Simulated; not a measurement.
# CuO: energy against volume

The task, for CuO: follow the energy without spin against volume.

Method: DFT PBE+U, scalar-relativistic, plane waves, PAW.

6 further runs of the same task are left out: 6 that didn't finish. Runs told in other sessions of the task aren't counted.

### 1 Starting point

The structure is trigonal, space group R-3m (No. 166). Conventional cell: a = 3.008 Å, b = 3.008 Å, c = 17.288 Å, α = 90.00°, β = 90.00°, γ = 120.00°. Around Cu (site symmetry -3m) lie 2 O at 1.84 Å. Cu (site symmetry -3m) is surrounded by 6 O at 2.02 Å. O (site symmetry 3m) is surrounded by 4 Cu at 1.84 to 2.02 Å.

Coordinates:

```
CELL_PARAMETERS angstrom
1.50388 0.86827 5.76272
-1.50388 0.86827 5.76272
0.00000 -1.73653 5.76272
ATOMIC_POSITIONS crystal
Cu 0.00000 0.00000 0.00000
Cu 0.50000 0.50000 0.50000
O 0.10659 0.10659 0.10659
O 0.89341 0.89341 0.89341
```

This cell was relaxed beforehand with the same method: volume 11.29 Å³/atom, gap on the mesh none (metal), site moments up to 0.8 μB.

The structure is invented: a known structure type filled with these elements, not a reported compound.

### 2 V/V0 = 0.8, start: no spin polarisation

File input.yaml:

```yaml
crystal:
  lattice:
    - [1.3960792329, 0.806026721, 5.3496394465]
    - [-1.3960792329, 0.806026721, 5.3496394465]
    - [0.0, -1.6120534419, 5.3496394465]
  atoms:
    - { symbol: Cu, position: [0.0, 0.0, 0.0] }
    - { symbol: Cu, position: [0.5, 0.5, 0.5] }
    - { symbol: O, position: [0.1065872859, 0.1065872859, 0.1065872859] }
    - { symbol: O, position: [0.8934127141, 0.8934127141, 0.8934127141] }
basis:
  ecutwfc: 420
kpoints:
  mp_grid: { grid: [18, 18, 18] }
hamiltonian:
  xc: pbe
  hubbard: { sites: [{ species: Cu, l: d, u_eff: 4.0 }] }
scf:
  occupations: { method: gaussian, width: 0.1 }
output:
  forces: true
  stress: true
  eigenvalues: true
```

Started as:

```console
dft run input.yaml --threads 1 --pin off --max-ram 2560MiB --backend cpu --events-out ev --progress --plain --runs-dir out
```

Standard output (excerpt; [...] marks lines left out):

```text
Warning: RAYON_NUM_THREADS=1 ignored (pool sized by the plan → 1); use --threads N
[...]
Cu: projections on atomic orbitals take those of the free atom [Ne] 3s2 3p6 3d10 4s1, of charge +0.00 (hamiltonian.pseudopotentials.projection_atoms); the dataset's partial waves leave at most 2.0e-6 of an orbital's norm unspanned inside its sphere
O: projections on atomic orbitals take those of the free atom [He] 2s2 2p4, of charge +0.00 (hamiltonian.pseudopotentials.projection_atoms); the dataset's partial waves leave at most 1.9e-8 of an orbital's norm unspanned inside its sphere
[...]
Pseudopotentials: kind: paw
Pseudopotential: Cu, paw, valence charge 19, recommended cutoff 420 eV (normal), Cu.paw
Pseudopotential: O, paw, valence charge 6, recommended cutoff 420 eV (normal), O.paw
Functional definition: PBE
[...]
Crystal: 4 atoms, lattice volume = 36.119 Å³
Basis set: ecut = 420 eV, 713 PW (Γ), FFT grids on a1−a3, a2−a3, a3, exchange–correlation on 40×40×80 points (8 copies of the dense FFT grid, shifted against one another)
Bands: 30, of which v1, the nominal top of the filled ones, is band 25 counted from 1 (24 counted from 0)
Symmetry: 12 space group operations
Space group: R-3m (ITA 166), of the structure as read, at distance tolerance 3.3e-5 Å
k-points: 580 of 5832
[...]
SCF iter   1: F=—  HF=-14378.584736 eV  |F-HF|=—  |Δ(HF+E_count)|=         —  Δρ=7.23e-2  dr2=1.97e0  ethr=3.10e-3  ⟨swp⟩=5.0  Hψ=57936  notcnv=0
[...]
SCF iter  13: F=-14378.861845 eV  HF=-14378.861845 eV  |F-HF|=3.04e-8  |Δ(HF+E_count)|=   2.77e-8  Δρ=1.62e-5  dr2=5.87e-8  ethr=2.00e-10  ⟨swp⟩=5.8  Hψ=64786  notcnv=0
[...]
SCF converged after 13 iterations
Free energy (F): -14378.861845 eV
[...]
E sigma→0 (E₀):  -14378.853500 eV
Entropy (-TS):   -0.016690 eV (-4.172 meV/atom)
Fermi energy:    14.038835 eV
[...]
--- Forces (eV/Å), atoms counted from 1 ---
  atom   1  Cu    -0.00000000     0.00000000    -0.00000000
  atom   2  Cu    -0.00000000    -0.00000000     0.00000000
  atom   3  O     -0.00000000     0.00000000     0.04403291
  atom   4  O      0.00000000    -0.00000000    -0.04403291
[...]
--- Stress (GPa, compression-positive) ---
       43.734075      -0.000000       0.000000
       -0.000000      43.734075       0.000000
        0.000000       0.000000      72.316120
  P = ⅓ Tr σ = 53.2614 GPa (532.614 kbar)
--- Band table (eV; the first three rows and the last of 580) ---
[...]
Occupation matrices written to <dir>
```

Wall time 61 s (1 thread of Arm Neoverse V1, shared host); peak memory 1 GiB.

This run gives -3594.7134 eV/atom at zero smearing, pressure 53.26 GPa, largest force 0.044 eV/Å and no gap on the mesh. The log warns that the count of filled bands differs between k-points.

### 3 V/V0 = 0.86, start: no spin polarisation

input.yaml, as its differences from that of step 2:

```diff
@@ -2,5 +2,5 @@
   lattice:
-    - [1.3960792329, 0.806026721, 5.3496394465]
-    - [-1.3960792329, 0.806026721, 5.3496394465]
-    - [0.0, -1.6120534419, 5.3496394465]
+    - [1.4301432971, 0.8256936176, 5.4801696179]
+    - [-1.4301432971, 0.8256936176, 5.4801696179]
+    - [0.0, -1.6513872352, 5.4801696179]
   atoms:
```

Started as:

```console
dft run input.yaml --threads 1 --pin off --max-ram 2560MiB --backend cpu --events-out ev --progress --plain --runs-dir out
```

Standard output (excerpt; [...] marks lines left out):

```text
Warning: RAYON_NUM_THREADS=1 ignored (pool sized by the plan → 1); use --threads N
[...]
Cu: projections on atomic orbitals take those of the free atom [Ne] 3s2 3p6 3d10 4s1, of charge +0.00 (hamiltonian.pseudopotentials.projection_atoms); the dataset's partial waves leave at most 2.0e-6 of an orbital's norm unspanned inside its sphere
O: projections on atomic orbitals take those of the free atom [He] 2s2 2p4, of charge +0.00 (hamiltonian.pseudopotentials.projection_atoms); the dataset's partial waves leave at most 1.9e-8 of an orbital's norm unspanned inside its sphere
[...]
[... 4 set-up lines as earlier in the session ...]
[...]
Crystal: 4 atoms, lattice volume = 38.828 Å³
[...]
the search or the solves at the SCF's close seem to have found levels that the self-consistency loop had missed (the run counts 1). By its estimate they hold under 1e-12 electrons; where the run keeps them, the occupations were computed again with them
[...]
SCF converged after 13 iterations
Free energy (F): -14379.557850 eV
[...]
E sigma→0 (E₀):  -14379.549150 eV
Entropy (-TS):   -0.017401 eV (-4.350 meV/atom)
Fermi energy:    12.477360 eV
[...]
--- Forces (eV/Å), atoms counted from 1 ---
  atom   1  Cu     0.00000000     0.00000000    -0.00000000
  atom   2  Cu    -0.00000000     0.00000000     0.00000000
  atom   3  O      0.00000000     0.00000000     0.02359274
  atom   4  O     -0.00000000    -0.00000000    -0.02359274
[...]
--- Stress (GPa, compression-positive) ---
       25.451853       0.000000       0.000000
       -0.000000      25.451853       0.000000
        0.000000       0.000000      40.403116
  P = ⅓ Tr σ = 30.4356 GPa (304.356 kbar)
--- Band table (eV; the first three rows and the last of 580) ---
[...]
Occupation matrices written to <dir>
```

Wall time 71 s (1 thread of Arm Neoverse V1, shared host); peak memory 1.1 GiB.

Read-out: -3594.8873 eV/atom at zero smearing, pressure 30.44 GPa, largest force 0.024 eV/Å and no gap on the mesh. The log warns that the count of filled bands differs between k-points.

### 4 V/V0 = 0.92, start: no spin polarisation

input.yaml, as its differences from that of step 3:

```diff
@@ -2,5 +2,5 @@
   lattice:
-    - [1.4301432971, 0.8256936176, 5.4801696179]
-    - [-1.4301432971, 0.8256936176, 5.4801696179]
-    - [0.0, -1.6513872352, 5.4801696179]
+    - [1.4626576278, 0.8444657751, 5.6047613613]
+    - [-1.4626576278, 0.8444657751, 5.6047613613]
+    - [0.0, -1.6889315502, 5.6047613613]
   atoms:
```

Started as:

```console
dft run input.yaml --threads 1 --pin off --max-ram 2560MiB --backend cpu --events-out ev --progress --plain --runs-dir out
```

Standard output (excerpt; [...] marks lines left out):

```text
Warning: RAYON_NUM_THREADS=1 ignored (pool sized by the plan → 1); use --threads N
[...]
Cu: projections on atomic orbitals take those of the free atom [Ne] 3s2 3p6 3d10 4s1, of charge +0.00 (hamiltonian.pseudopotentials.projection_atoms); the dataset's partial waves leave at most 2.0e-6 of an orbital's norm unspanned inside its sphere
O: projections on atomic orbitals take those of the free atom [He] 2s2 2p4, of charge +0.00 (hamiltonian.pseudopotentials.projection_atoms); the dataset's partial waves leave at most 1.9e-8 of an orbital's norm unspanned inside its sphere
[...]
[... 4 set-up lines as earlier in the session ...]
[...]
Crystal: 4 atoms, lattice volume = 41.537 Å³
[...]
SCF iter   1: F=—  HF=-14379.738605 eV  |F-HF|=—  |Δ(HF+E_count)|=         —  Δρ=7.16e-2  dr2=1.99e0  ethr=3.10e-3  ⟨swp⟩=4.9  Hψ=58255  notcnv=0
[...]
SCF iter  15: F=-14379.929288 eV  HF=-14379.929288 eV  |F-HF|=1.82e-9  |Δ(HF+E_count)|=   3.29e-8  Δρ=3.58e-6  dr2=5.16e-9  ethr=2.00e-10  ⟨swp⟩=3.7  Hψ=66693  notcnv=0
[...]
SCF converged after 15 iterations
Free energy (F): -14379.929288 eV
[...]
E sigma→0 (E₀):  -14379.920188 eV
Entropy (-TS):   -0.018200 eV (-4.550 meV/atom)
Fermi energy:    11.122973 eV
[...]
--- Forces (eV/Å), atoms counted from 1 ---
  atom   1  Cu     0.00000000     0.00000000    -0.00000000
  atom   2  Cu    -0.00000000     0.00000000    -0.00000000
  atom   3  O     -0.00000000     0.00000000     0.00507998
  atom   4  O      0.00000000    -0.00000000    -0.00507998
[...]
--- Stress (GPa, compression-positive) ---
       12.659848      -0.000000       0.000000
       -0.000000      12.659848      -0.000000
        0.000000      -0.000000      18.009713
  P = ⅓ Tr σ = 14.4431 GPa (144.431 kbar)
--- Band table (eV; the first three rows and the last of 580) ---
[...]
Occupation matrices written to <dir>
```

It took 70 s on 1 thread of Arm Neoverse V1, shared host; peak memory 1.1 GiB.

Result: -3594.9800 eV/atom at zero smearing, pressure 14.44 GPa, largest force 0.005 eV/Å and no gap on the mesh. The log warns that the count of filled bands differs between k-points.

### 5 V/V0 = 0.96, start: no spin polarisation

input.yaml, as its differences from that of step 4:

```diff
@@ -2,5 +2,5 @@
   lattice:
-    - [1.4626576278, 0.8444657751, 5.6047613613]
-    - [-1.4626576278, 0.8444657751, 5.6047613613]
-    - [0.0, -1.6889315502, 5.6047613613]
+    - [1.4835555601, 0.856531202, 5.6848401998]
+    - [-1.4835555601, 0.856531202, 5.6848401998]
+    - [0.0, -1.713062404, 5.6848401998]
   atoms:
```

Started as:

```console
dft run input.yaml --threads 1 --pin off --max-ram 2560MiB --backend cpu --events-out ev --progress --plain --runs-dir out
```

Standard output (excerpt; [...] marks lines left out):

```text
Warning: RAYON_NUM_THREADS=1 ignored (pool sized by the plan → 1); use --threads N
[...]
Cu: projections on atomic orbitals take those of the free atom [Ne] 3s2 3p6 3d10 4s1, of charge +0.00 (hamiltonian.pseudopotentials.projection_atoms); the dataset's partial waves leave at most 2.0e-6 of an orbital's norm unspanned inside its sphere
O: projections on atomic orbitals take those of the free atom [He] 2s2 2p4, of charge +0.00 (hamiltonian.pseudopotentials.projection_atoms); the dataset's partial waves leave at most 1.9e-8 of an orbital's norm unspanned inside its sphere
[...]
[... 4 set-up lines as earlier in the session ...]
[...]
Crystal: 4 atoms, lattice volume = 43.343 Å³
[...]
SCF iter   1: F=—  HF=-14379.913522 eV  |F-HF|=—  |Δ(HF+E_count)|=         —  Δρ=7.42e-2  dr2=2.16e0  ethr=3.10e-3  ⟨swp⟩=4.9  Hψ=58651  notcnv=0
[...]
SCF iter  13: F=-14380.045688 eV  HF=-14380.045688 eV  |F-HF|=9.42e-9  |Δ(HF+E_count)|=   9.98e-8  Δρ=6.10e-6  dr2=1.65e-8  ethr=2.00e-10  ⟨swp⟩=5.2  Hψ=63089  notcnv=0
[...]
SCF converged after 13 iterations
Free energy (F): -14380.045688 eV
[...]
E sigma→0 (E₀):  -14380.036305 eV
Entropy (-TS):   -0.018766 eV (-4.692 meV/atom)
Fermi energy:    10.316365 eV
[...]
--- Forces (eV/Å), atoms counted from 1 ---
  atom   1  Cu     0.00000000     0.00000000     0.00000000
  atom   2  Cu    -0.00000000     0.00000000     0.00000000
  atom   3  O      0.00000000     0.00000000    -0.00672102
  atom   4  O      0.00000000     0.00000000     0.00672102
[...]
--- Stress (GPa, compression-positive) ---
        6.327856       0.000000       0.000000
        0.000000       6.327856       0.000000
        0.000000       0.000000       6.894181
  P = ⅓ Tr σ = 6.5166 GPa (65.166 kbar)
--- Band table (eV; the first three rows and the last of 580) ---
[...]
Occupation matrices written to <dir>
```

Run time: 64 s. Hardware: 1 thread of Arm Neoverse V1, shared host; peak memory 1.2 GiB.

Read-out: -3595.0091 eV/atom at zero smearing, pressure 6.52 GPa, largest force 0.007 eV/Å and no gap on the mesh. The log warns that the count of filled bands differs between k-points.

### 6 V/V0 = 1.04, start: no spin polarisation

input.yaml, as its differences from that of step 5:

```diff
@@ -2,5 +2,5 @@
   lattice:
-    - [1.4835555601, 0.856531202, 5.6848401998]
-    - [-1.4835555601, 0.856531202, 5.6848401998]
-    - [0.0, -1.713062404, 5.6848401998]
+    - [1.523670939, 0.8796918268, 5.8385584188]
+    - [-1.523670939, 0.8796918268, 5.8385584188]
+    - [0.0, -1.7593836536, 5.8385584188]
   atoms:
```

Started as:

```console
dft run input.yaml --threads 1 --pin off --max-ram 2560MiB --backend cpu --events-out ev --progress --plain --runs-dir out
```

Standard output (excerpt; [...] marks lines left out):

```text
Warning: RAYON_NUM_THREADS=1 ignored (pool sized by the plan → 1); use --threads N
[...]
Cu: projections on atomic orbitals take those of the free atom [Ne] 3s2 3p6 3d10 4s1, of charge +0.00 (hamiltonian.pseudopotentials.projection_atoms); the dataset's partial waves leave at most 2.0e-6 of an orbital's norm unspanned inside its sphere
O: projections on atomic orbitals take those of the free atom [He] 2s2 2p4, of charge +0.00 (hamiltonian.pseudopotentials.projection_atoms); the dataset's partial waves leave at most 1.9e-8 of an orbital's norm unspanned inside its sphere
[...]
[... 4 set-up lines as earlier in the session ...]
[...]
Crystal: 4 atoms, lattice volume = 46.955 Å³
[...]
SCF iter   1: F=—  HF=-14380.071656 eV  |F-HF|=—  |Δ(HF+E_count)|=         —  Δρ=8.15e-2  dr2=2.69e0  ethr=3.10e-3  ⟨swp⟩=4.9  Hψ=58921  notcnv=0
[...]
SCF iter  16: F=-14380.056020 eV  HF=-14380.056020 eV  |F-HF|=6.60e-9  |Δ(HF+E_count)|=   1.80e-8  Δρ=7.84e-6  dr2=1.63e-8  ethr=2.00e-10  ⟨swp⟩=2.8  Hψ=55112  notcnv=0
[...]
SCF converged after 16 iterations
Free energy (F): -14380.056020 eV
[...]
E sigma→0 (E₀):  -14380.046053 eV
Entropy (-TS):   -0.019935 eV (-4.984 meV/atom)
Fermi energy:    8.894836 eV
[...]
--- Forces (eV/Å), atoms counted from 1 ---
  atom   1  Cu     0.00000000     0.00000000    -0.00000000
  atom   2  Cu    -0.00000000     0.00000000     0.00000000
  atom   3  O     -0.00000000    -0.00000000    -0.03181347
  atom   4  O      0.00000000     0.00000000     0.03181347
[...]
--- Stress (GPa, compression-positive) ---
       -2.641428       0.000000      -0.000000
       -0.000000      -2.641428       0.000000
       -0.000000       0.000000      -8.905525
  P = ⅓ Tr σ = -4.7295 GPa (-47.295 kbar)
--- Band table (eV; the first three rows and the last of 580) ---
[...]
Occupation matrices written to <dir>
```

Run time: 80 s. Hardware: 1 thread of Arm Neoverse V1, shared host; peak memory 1.2 GiB.

This run gives -3595.0115 eV/atom at zero smearing, pressure -4.73 GPa, largest force 0.032 eV/Å and no gap on the mesh. The log warns that the count of filled bands differs between k-points.

### 7 V/V0 = 1.1, start: no spin polarisation

input.yaml, as its differences from that of step 6:

```diff
@@ -2,5 +2,5 @@
   lattice:
-    - [1.523670939, 0.8796918268, 5.8385584188]
-    - [-1.523670939, 0.8796918268, 5.8385584188]
-    - [0.0, -1.7593836536, 5.8385584188]
+    - [1.5524262095, 0.8962936899, 5.9487458103]
+    - [-1.5524262095, 0.8962936899, 5.9487458103]
+    - [0.0, -1.7925873799, 5.9487458103]
   atoms:
```

Started as:

```console
dft run input.yaml --threads 1 --pin off --max-ram 2560MiB --backend cpu --events-out ev --progress --plain --runs-dir out
```

Standard output (excerpt; [...] marks lines left out):

```text
Warning: RAYON_NUM_THREADS=1 ignored (pool sized by the plan → 1); use --threads N
[...]
Cu: projections on atomic orbitals take those of the free atom [Ne] 3s2 3p6 3d10 4s1, of charge +0.00 (hamiltonian.pseudopotentials.projection_atoms); the dataset's partial waves leave at most 2.0e-6 of an orbital's norm unspanned inside its sphere
O: projections on atomic orbitals take those of the free atom [He] 2s2 2p4, of charge +0.00 (hamiltonian.pseudopotentials.projection_atoms); the dataset's partial waves leave at most 1.9e-8 of an orbital's norm unspanned inside its sphere
[...]
[... 4 set-up lines as earlier in the session ...]
[...]
Crystal: 4 atoms, lattice volume = 49.664 Å³
[...]
SCF iter   1: F=—  HF=-14380.073184 eV  |F-HF|=—  |Δ(HF+E_count)|=         —  Δρ=8.78e-2  dr2=3.24e0  ethr=3.10e-3  ⟨swp⟩=4.9  Hψ=59326  notcnv=0
[...]
SCF iter  16: F=-14379.926166 eV  HF=-14379.926166 eV  |F-HF|=4.31e-9  |Δ(HF+E_count)|=   7.66e-8  Δρ=1.20e-5  dr2=2.58e-8  ethr=2.00e-10  ⟨swp⟩=3.3  Hψ=64168  notcnv=0
[...]
SCF converged after 16 iterations
Free energy (F): -14379.926166 eV
[...]
E sigma→0 (E₀):  -14379.915752 eV
Entropy (-TS):   -0.020827 eV (-5.207 meV/atom)
Fermi energy:    7.969480 eV
[...]
--- Forces (eV/Å), atoms counted from 1 ---
  atom   1  Cu    -0.00000000     0.00000000     0.00000000
  atom   2  Cu    -0.00000000     0.00000000     0.00000000
  atom   3  O     -0.00000000     0.00000000    -0.05163107
  atom   4  O      0.00000000    -0.00000000     0.05163107
[...]
--- Stress (GPa, compression-positive) ---
       -7.071585      -0.000000       0.000000
       -0.000000      -7.071585       0.000000
        0.000000       0.000000     -16.744836
  P = ⅓ Tr σ = -10.2960 GPa (-102.960 kbar)
--- Band table (eV; the first three rows and the last of 580) ---
[...]
Occupation matrices written to <dir>
```

Run time: 81 s. Hardware: 1 thread of Arm Neoverse V1, shared host; peak memory 1.3 GiB.

Result: -3594.9789 eV/atom at zero smearing, pressure -10.30 GPa, largest force 0.052 eV/Å and no gap on the mesh. The log warns that the count of filled bands differs between k-points.

(Continued in part 2 of 2.)
